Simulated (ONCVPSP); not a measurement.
# Pseudopotential generation for copper: ONCV, PBEsol

Do these settings give a usable potential? It is generated, then checked for transferability, scattering, ghosts and hardness.

Program: ONCVPSP 4.0.1.1 (patched build). Reference atom: PBEsol, scalar-relativistic, spherical and spin-unpolarised. All values are calculated.

## (1) The design

The settings as typed:

```json
{
 "element": "copper (Cu, Z = 29)",
 "type": "optimised norm-conserving Vanderbilt (ONCV)",
 "frozen core": "[Ne] 3s2",
 "valence charge": "17",
 "reference configuration": "3p6 3d10 4s1",
 "partial waves": "4s: rc 2.00 bohr, ncon 5, nbas 9, qcut 2.6 1/bohr, 1 projector; 3p: rc 0.70 bohr, ncon 3, nbas 6, qcut 9.6 1/bohr, 3 projectors, debl 2.3 Ha; 3d: rc 1.25 bohr, ncon 4, nbas 8, qcut 14 1/bohr, 2 projectors, debl 2.5 Ha",
 "local potential": "polynomial inside 0.60 bohr (lpopt 5, dvloc0 0 Ha)",
 "core correction": "Teter function, fcfact 1.5, rcfact 1.7"
}
```

An earlier all-electron run gives the scale for the radii.

All-electron outer shells of the reference configuration (PBEsol, scalar-relativistic, ld1.x):

```tsv
shell	level (eV)	outermost node (bohr)	outermost maximum (bohr)
3s	-114.40	0.29	0.61
3p	-72.00	0.26	0.62
3d	-5.06	–	0.60
4s	-4.61	0.89	2.27
4p	-0.64	0.98	3.56
```

## (2) Generation

Input file Cu.dat:

```
# ATOM AND REFERENCE CONFIGURATION
# atsym  z   nc   nv     iexc    psfile
  Cu 29.00    4    3  -116133      upf
#
#   n    l    f
    1    0    2.00
    2    0    2.00
    2    1    6.00
    3    0    2.00
    3    1    6.00
    3    2   10.00
    4    0    1.00
#
# PSEUDOPOTENTIAL AND OPTIMIZATION
# lmax
    2
#
#   l,   rc,      ep,       ncon, nbas, qcut
    0    2.00    0.00    5    9    2.60
    1    0.70    0.00    3    6    9.60
    2    1.25    0.00    4    8   14.00
#
# LOCAL POTENTIAL
# lloc, lpopt,  rc(5),   dvloc0
    4    5    0.60    0.00
#
# VANDERBILT-KLEINMAN-BYLANDER PROJECTORs
# l, nproj, debl
    0    1    3.70
    1    3    2.30
    2    2    2.50
#
# MODEL CORE CHARGE
# icmod, fcfact, rcfact
    3    1.50    1.70
#
# LOG DERIVATIVE ANALYSIS
# epsh1, epsh2, depsh
   -4.00    5.00    0.02
#
# OUTPUT GRID
# rlmax, drl
    6.00    0.01
#
# TEST CONFIGURATIONS
# ncnf
    4
# nvcnf
#   n    l    f
    3
    3    1    6.00
    3    2   10.00
    4    0    0.00
#
    3
    3    1    6.00
    3    2    9.00
    4    0    0.00
#
    3
    3    1    6.00
    3    2    8.00
    4    0    0.00
#
    4
    3    1    6.00
    3    2   10.00
    4    0    0.00
    4    1    1.00
#
```

Command:

```sh
$ oncvpsp.x < Cu.dat > Cu.out
```

The output, Cu.out (without the consistency checks and plot data):

```text
ONCVPSP  (Optimized Norm-Conservinng Vanderbilt PSeudopotential)
scalar-relativistic version 4.0.1.1, modified

#   n    l    f        energy (Ha)
    1    0    2.00    -3.2497347E+02
    2    0    2.00    -3.9007500E+01
    2    1    6.00    -3.3677990E+01
    3    0    2.00    -4.2042910E+00
    3    1    6.00    -2.6459231E+00
    3    2   10.00    -1.8594224E-01
    4    0    1.00    -1.6936025E-01

Reference configufation results
  iterations    41
  all-electron total energy (Ha)   -1.65349048D+03

Begin loop to  construct optimized pseudo wave functions
and semi-local pseudopoentials for all angular momenta

Calculating optimized projector #   1

 for l=   0

    Fraction of norm inside rc  0.235066
    Optimizing pswf for qcut=   2.61 a_B^-1,  ecut=   3.40 Ha
    Residual kinetic energy error=  6.43D-03 Ha

    Energy error per electron        Cutoff
         Ha          eV             Ha
         0.01000     0.27211        2.89
         0.00100     0.02721       10.78
         0.00010     0.00272       44.50
         0.00001     0.00027       54.51

WARNING wellstate: negative energy specified for n= 4 l=  1
WARNING scattering state with energy  0.25000000
WARNING will be used for the first projector

   Wellstate for l =  1  n =  4
     eigenvalue =   0.2500
     asymptotic potential =   0.7500
     half-point radius =  3.6416

   Wellstate for l =  1  n =  5
     eigenvalue =   2.5500
     asymptotic potential =   3.0500
     half-point radius =  2.5989

Calculating optimized projector #   1

 for l=   1

    Fraction of norm inside rc  0.487112
    Optimizing pswf for qcut=   9.63 a_B^-1,  ecut=  46.35 Ha
    Residual kinetic energy error=  1.65D-03 Ha

    Energy error per electron        Cutoff
         Ha          eV             Ha
         0.01000     0.27211       33.56
         0.00100     0.02721       99.31
         0.00010     0.00272      237.04

Calculating optimized projector #   2

 for l=   1

    Fraction of norm inside rc  0.027680
    Optimizing pswf for qcut=   9.63 a_B^-1,  ecut=  46.35 Ha
    Residual kinetic energy error=  1.24D-04 Ha

    Energy error per electron        Cutoff
         Ha          eV             Ha
         0.01000     0.27211       24.43
         0.00100     0.02721       34.20
         0.00010     0.00272       61.12
         0.00001     0.00027      309.41

Calculating optimized projector #   3

 for l=   1

    Fraction of norm inside rc  0.033655
    Optimizing pswf for qcut=   9.63 a_B^-1,  ecut=  46.35 Ha
    Residual kinetic energy error=  2.15D-04 Ha

    Energy error per electron        Cutoff
         Ha          eV             Ha
         0.01000     0.27211       28.25
         0.00100     0.02721       37.69
         0.00010     0.00272       75.69
         0.00001     0.00027      314.28

   Wellstate for l =  2  n =  5
     eigenvalue =   2.3141
     asymptotic potential =   2.8141
     half-point radius =  3.3228

Calculating optimized projector #   1

 for l=   2

    Fraction of norm inside rc  0.727426
    Optimizing pswf for qcut=  13.99 a_B^-1,  ecut=  97.88 Ha
    Residual kinetic energy error=  9.81D-06 Ha

    Energy error per electron        Cutoff
         Ha          eV             Ha
         0.01000     0.27211       59.90
         0.00100     0.02721       71.54
         0.00010     0.00272       81.33
         0.00001     0.00027       97.40

Calculating optimized projector #   2

 for l=   2

    Fraction of norm inside rc  0.068253
    Optimizing pswf for qcut=  13.99 a_B^-1,  ecut=  97.88 Ha
    Residual kinetic energy error=  5.31D-07 Ha

    Energy error per electron        Cutoff
         Ha          eV             Ha
         0.01000     0.27211       56.02
         0.00100     0.02721       69.67
         0.00010     0.00272       80.55
         0.00001     0.00027       88.82

Construct Vanderbilt / Kleinmman-Bylander projectors

B matrix Hermiticity error, ll=   1
   1   2    3.5080E-04
   1   3   -7.6274E-04
   2   3    9.1184E-05

  Orthonormal projector coefficients -3.8715E+02  1.7534E+01  3.3967E+00

B matrix Hermiticity error, ll=   2
   1   2   -2.6194E-04

  Orthonormal projector coefficients -5.9235E+00 -4.6230E+00

Model core correction analysis
  based on d2Exc/dn_idn_j

d2excae - all-electron derivatives

   -3.792420D-02   -2.718616D-02   -1.868360D-03
   -2.718637D-02   -2.463616D-02   -7.531538D-03
   -1.868159D-03   -7.528075D-03   -3.748604D-02

d2excps - pseudofunction derivatives with no core correction

   -4.381041D-02   -3.270885D-02   -1.599517D-03
   -3.270915D-02   -2.814709D-02   -7.525838D-03
   -1.599308D-03   -7.522335D-03   -3.754138D-02

rms 2nd derivative error    3.466074E-03

rmatch, rhocmatch    0.3738   58.3434

Teter function model core charge with specified parameters

d2excps - pseudofunction derivatives with core correction

   -4.011844D-02   -3.083950D-02   -1.579768D-03
   -3.083970D-02   -2.698627D-02   -7.517494D-03
   -1.579558D-03   -7.513991D-03   -3.754130D-02

rms 2nd derivative error    2.033101E-03

Pseudoatom total energy -147.775632

Diagnostic tests using Vanderbilt-Kleinman-Bylander pseudopotentials
  1 or more projectors used as specified by nproj input data

   l    rcore       rmatch      e in        delta e   norm test  slope test

   0   2.0074023   2.0683513  -0.1693602  -0.0000004   1.0000003   0.9999925

   1   0.7004704   0.7217382  -2.6459231   0.0000672   1.0002168   1.0004853
   1   0.7004704   0.7217382   0.2500000   0.0004385   1.0005672   1.0005672
   1   0.7004704   0.7217382   2.5500000   0.0004137   1.0007130   1.0007130

   2   1.2513936   1.2893886  -0.1859422  -0.0000040   1.0001240   1.0001307
   2   1.2513936   1.2893886   2.3140578   0.0000401   1.0003023   1.0003023

 Testing for bound ghosts
   n   l    E NL Schr. Eq   E Basis Diag.   E Cutoff

       0                      -15.459274     64.56  WARNING - GHOST(-)
   1   0       -0.169361       -0.155856     64.56

       1                     -143.629530    451.15  WARNING - GHOST(-)
   2   1       -2.645856       -2.627853    451.15

   3   2       -0.185946       -0.178046    219.99

 Testing for highly-localized positive-energy ghosts
       l    <radius>/rc     E Basis Diag.   E Cutoff

Test configuration 0

   n   l     f        eae           eps        diff
   1   0  2.0000 -324.97347039
   2   0  2.0000  -39.00749990
   2   1  6.0000  -33.67798976
   3   0  2.0000   -4.20429104
   3   1  6.0000   -2.64592314   -2.64585596    6.72D-05
   3   2 10.0000   -0.18594224   -0.18594623   -3.99D-06
   4   0  1.0000   -0.16936025   -0.16936069   -4.45D-07

    Total energies and differences
      AE_ref= -1.65349048D+03  AE_tst= -1.65349048D+03  dif=  0.00D+00
      PS_ref= -1.47775632D+02  PS_tst= -1.47775632D+02  dif= -1.14D-13
      PSP excitation error=  1.14D-13

Test configuration 1

   n   l     f        eae           eps        diff
   1   0  2.0000 -325.28907822
   2   0  2.0000  -39.31314948
   2   1  6.0000  -33.98450218
   3   0  2.0000   -4.51954537
   3   1  6.0000   -2.96243084   -2.96035077    2.08D-03
   3   2 10.0000   -0.50135177   -0.50090669    4.45D-04

    Total energies and differences
      AE_ref= -1.65349048D+03  AE_tst= -1.65319260D+03  dif=  2.98D-01
      PS_ref= -1.47775632D+02  PS_tst= -1.47477478D+02  dif=  2.98D-01
      PSP excitation error= -2.76D-04

Test configuration 2

   n   l     f        eae           eps        diff
   1   0  2.0000 -325.91458699
   2   0  2.0000  -39.95090070
   2   1  6.0000  -34.62084051
   3   0  2.0000   -5.14282741
   3   1  6.0000   -3.58067272   -3.57891368    1.76D-03
   3   2  9.0000   -1.08797326   -1.08677666    1.20D-03

    Total energies and differences
      AE_ref= -1.65349048D+03  AE_tst= -1.65240935D+03  dif=  1.08D+00
      PS_ref= -1.47775632D+02  PS_tst= -1.46694964D+02  dif=  1.08D+00
      PSP excitation error=  4.66D-04

Test configuration 3

psatom: WARNING lschvkbb convergence error n,l,iter=   3   2   3
ea(ii),et,emin,emax -1.859462E-01 -2.045409E-01 -2.045409E-01 -2.045409E-01
run_config: WARNING for fully non-local PS atom, stg. 1
 WARNING no output for configuration 4

Test configuration 4

   n   l     f        eae           eps        diff
   1   0  2.0000 -325.05156589
   2   0  2.0000  -39.07983274
   2   1  6.0000  -33.75075676
   3   0  2.0000   -4.28271452
   3   1  6.0000   -2.72499099   -2.72320477    1.79D-03
   3   2 10.0000   -0.26382359   -0.26336662    4.57D-04
   4   1  1.0000   -0.06264015   -0.06266624   -2.61D-05

    Total energies and differences
      AE_ref= -1.65349048D+03  AE_tst= -1.65333717D+03  dif=  1.53D-01
      PS_ref= -1.47775632D+02  PS_tst= -1.47622115D+02  dif=  1.54D-01
      PSP excitation error= -2.08D-04
```

Wall time 6.3 s (1 thread of Neoverse-N1, shared host).

The projector energies used in the p channel were -2.646, 0.250, 2.550 Ha; the program set a typed value aside.

Partial waves on a coarse radial grid (AE all-electron, PS pseudo):

```tsv
r (bohr)	4s AE	4s PS	3d AE	3d PS
0.100	0.0883	0.0151	0.1034	0.0207
0.200	0.1290	0.0295	0.3853	0.1454
0.300	-0.0346	0.0439	0.6606	0.3966
0.400	-0.1846	0.0602	0.8480	0.7011
0.500	-0.2508	0.0807	0.9443	0.9488
0.600	-0.2396	0.1061	0.9712	1.0690
0.700	-0.1771	0.1353	0.9536	1.0634
0.800	-0.0878	0.1666	0.9112	0.9854
0.900	0.0115	0.1994	0.8567	0.8902
1.000	0.1103	0.2349	0.7977	0.8071
1.100	0.2027	0.2753	0.7386	0.7398
1.200	0.2857	0.3216	0.6818	0.6818
1.300	0.3583	0.3724	0.6284	0.6283
1.400	0.4203	0.4242	0.5789	0.5788
1.500	0.4722	0.4726	0.5333	0.5332
1.600	0.5148	0.5146	0.4915	0.4915
1.700	0.5489	0.5489	0.4534	0.4533
1.800	0.5755	0.5755	0.4186	0.4186
1.900	0.5954	0.5954	0.3868	0.3868
2.000	0.6095	0.6095	0.3578	0.3578
2.100	0.6184	0.6184	0.3313	0.3313
2.200	0.6229	0.6229	0.3071	0.3070
2.300	0.6236	0.6236	0.2848	0.2848
2.400	0.6209	0.6209	0.2644	0.2644
2.500	0.6155	0.6155	0.2456	0.2456
2.600	0.6076	0.6076	0.2283	0.2283
```

Densities times 4π (e/bohr³); a dash where the program caps the true core:

```tsv
r (bohr)	pseudo valence	true core	model core
0.100	4.768	–	80.9
0.300	43.11	186.1	42.56
0.500	66.59	16.95	10.73
0.700	41.07	6.757	0.9608
0.900	16.88	2.315	0.0057
1.100	7.054	0.6891	0.001513
1.300	3.252	0.1938	1.728e-05
1.500	1.643	0.05337	2.486e-05
1.700	0.9095	0.01461	8.464e-06
1.900	0.5446	0.004008	1.925e-08
2.100	0.3466	0.001105	0
2.300	0.2306	0.0003059	0
2.500	0.1584	8.529e-05	0
```

## (3) Transferability, from the output's test configurations

1 test gave no usable energy difference (3p6 3d8 4s0).

Excitation and ionisation energies from 3p6 3d10 4s1, with the error of the potential.

| valence configuration | charge | ΔE all-electron (eV) | error AE − PS (meV) |
| --- | --- | --- | --- |
| 3p6 3d10 4s0 | +1 | 8.106 | -7.5 |
| 3p6 3d9 4s0 | +2 | 29.419 | +13 |
| 3p6 3d10 4s0 4p1 | 0 | 4.172 | -5.7 |

## (4) Does it scatter like the atom?

Taken from the files of the generation run. The phase is arctan(r·R′/R) of the radial function R, unwrapped, with energies in Ha. A pole is an energy at which the radial function vanishes at the test radius. The pseudo phase is shifted by a multiple of π to meet the all-electron one at the reference energy. Levels narrower than the energy grid can be missing from the poles. The last column is the largest difference on the grid between −0.5 and +0.5 Ha.

| channel | radius (bohr) | reference (Ha) | poles AE | poles PS | window around the reference with phases within 0.05 rad (Ha) | largest difference near zero (rad) |
| --- | --- | --- | --- | --- | --- | --- |
| s | 2.03 | -0.17 | 1.84 | 1.17, 3.02 | below 0.9 | 0.013 |
| p | 0.71 | -2.65 | none | none | the whole range | 0.000 |
| d | 1.27 | -0.19 | 0.75 | 0.75 | the whole range | 0.000 |

Phases (rad) along the scan:

```tsv
E (Ha)	s AE	s PS	p AE	p PS
-3.98	1.363	1.338	-0.724	-0.724
-3.50	1.326	1.316	-0.826	-0.826
-3.02	1.294	1.286	-0.915	-0.915
-2.54	1.252	1.244	-0.992	-0.992
-2.06	1.190	1.181	-1.058	-1.058
-1.58	1.087	1.075	-1.116	-1.116
-1.10	0.878	0.864	-1.167	-1.167
-0.62	0.340	0.328	-1.211	-1.211
-0.14	-0.646	-0.646	-1.250	-1.250
0.34	-1.169	-1.182	-1.285	-1.284
0.82	-1.378	-1.420	-1.316	-1.316
1.30	-1.488	-1.654	-1.344	-1.344
1.78	-1.563	-4.289	-1.369	-1.369
2.26	-1.625	-4.598	-1.392	-1.392
2.74	-1.688	-4.679	-1.413	-1.413
3.22	-1.769	-4.733	-1.433	-1.433
3.70	-1.901	-4.781	-1.451	-1.451
4.18	-2.219	-4.833	-1.468	-1.468
4.66	-3.252	-4.901	-1.484	-1.484
```

## (5) Plane-wave cutoff and ghosts

From the same output: the cutoffs (Ha) at which the residual kinetic energy of the hardest occupied pseudo-wave falls to 1 and 0.1 mHa per electron are 99 Ha and 237 Ha.

The program's own ghost test: GHOST(-) flagged for s at -420.7 eV, p at -3908.4 eV; no localised positive-energy state flagged.

Cutoff (Ha) at which the first wave of each channel reaches a given error (Ha per electron):

```tsv
error	s	p	d
1.0e-02	2.9	33.6	59.9
3.2e-03	4.3	39.1	66.0
1.0e-03	10.8	99.3	71.5
3.2e-04	25.4	203.0	76.6
1.0e-04	44.5	237.0	81.3
3.2e-05	50.3	336.8	86.4
```

## (6) Results

```
                                                quantity                                       value
  cutoffs for 1 and 0.1 mHa per electron, occupied waves                            99 Ha and 237 Ha
                                            bound ghosts           s at -420.67 eV, p at -3908.36 eV
                                          GHOST(+) flags                          none at low energy
                            largest test error (AE − PS)  +13 meV, for 3p6 3d9 4s0 (1 test unsolved)
largest phase difference near zero energy, channels read                                   0.013 rad
 rms error of d²Exc/dn², without and with the model core                           3.47 and 2.03 mHa
                 projector energies reset by the program                  p: -2.646, 0.250, 2.550 Ha
```

In words: It has a bound ghost (s, p), a state that the atom doesn't have, and that rules the file out. The worst unpolarised test, 3p6 3d9 4s0, is off by 13 meV on 29.4 eV; by total energies transferability rates as good where solved. Atomic tests can pass in spite of a ghost, since they solve only for the levels asked. Of the tests 1 gave no usable energy difference, which is a warning in itself. The potential is very hard: the looser tolerance needs 99 Ha. At the looser tolerance the 3p wave is the slowest; 3d needs 72 Ha. Near zero energy the phases of the channels with partial waves agree within 0.013 rad.
